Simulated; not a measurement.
# InPC: the cost of one run

Method: DFT PBE+D3(BJ), scalar-relativistic, plane waves, PAW.

21 further runs of the same task are left out: 21 set aside as unsound or not needed. Runs told in other sessions of the task aren't counted.

### Step 1. The system as given

The structure is trigonal, space group P3m1 (No. 156). The conventional cell has a = 4.203 Å, b = 4.203 Å, c = 17.504 Å, α = 90.00°, β = 90.00°, γ = 120.00°. In (site symmetry 3m) is surrounded by 3 P at 2.48 Å and 1 C at 2.73 Å. P (site symmetry 3m) is surrounded by 3 In at 2.48 Å. Around C (site symmetry 3m) lie 1 In at 2.73 Å.

Structure file:

```
CELL_PARAMETERS angstrom
4.20279 0.00000 0.00000
-2.10139 3.63972 0.00000
0.00000 0.00000 17.50424
ATOMIC_POSITIONS crystal
In 0.33333 0.66667 0.25732
P 0.66667 0.33333 0.22852
C 0.33333 0.66667 0.41328
```

This is the geometry of the first run shown, built on a cell relaxed beforehand with the same method.

### Step 2. Plan of the line

Atoms count from 1 in the order of the input.

C is moved along a line over the surface and along the normal, above a rigid substrate.

First coordinate, position of C3 along the long diagonal of the hexagonal surface cell, from above In1: 9 values from 0.00 to 6.47 Å, periodic. Second coordinate, height of C3 above the plane of In1: 8 values from −0.30 to 3.93 Å.

Nothing else is relaxed. Points are written as (first, second).

### Step 3. Grid point (0.00 Å, 2.73 Å)

A dipole layer in the vacuum cancels the field that periodic copies would set up if the slab's two faces differ.

input.yaml reads:

```yaml
crystal:
  lattice:
    - [4.2027850595, 0.0, 0.0]
    - [-2.1013925297, 3.6397186282, 0.0]
    - [0.0, 0.0, 17.5042367969]
  atoms:
    - { symbol: In, position: [0.3333333333, 0.6666666667, 0.2573226613] }
    - { symbol: P, position: [0.6666666667, 0.3333333333, 0.2285161042] }
    - { symbol: C, position: [0.3333333333, 0.6666666667, 0.4132849024], spin: 2.0 }
basis:
  ecutwfc: 420
kpoints:
  mp_grid: { grid: [9, 9, 1] }
hamiltonian:
  xc: pbe
  pseudopotentials: { kind: paw, paw: { folder: soft_1 } }
  dispersion: d3bj
scf:
  occupations: { method: gaussian, width: 0.05 }
output:
  forces: true
  eigenvalues: true
  populations: true
magnetization:
  spin_polarized: true
efield:
  axis: 3
  dipole_correction: true
  ramp_width: 0.04
```

Launch:

```
$ dft run input.yaml --threads 1 --pin off --max-ram 3072MiB --backend cpu --events-out ev --progress --plain --runs-dir out
```

What time and memory should one allow on 1 thread of Arm Neoverse V1, shared host?

About 35 s, with a peak of 0.45 GiB.
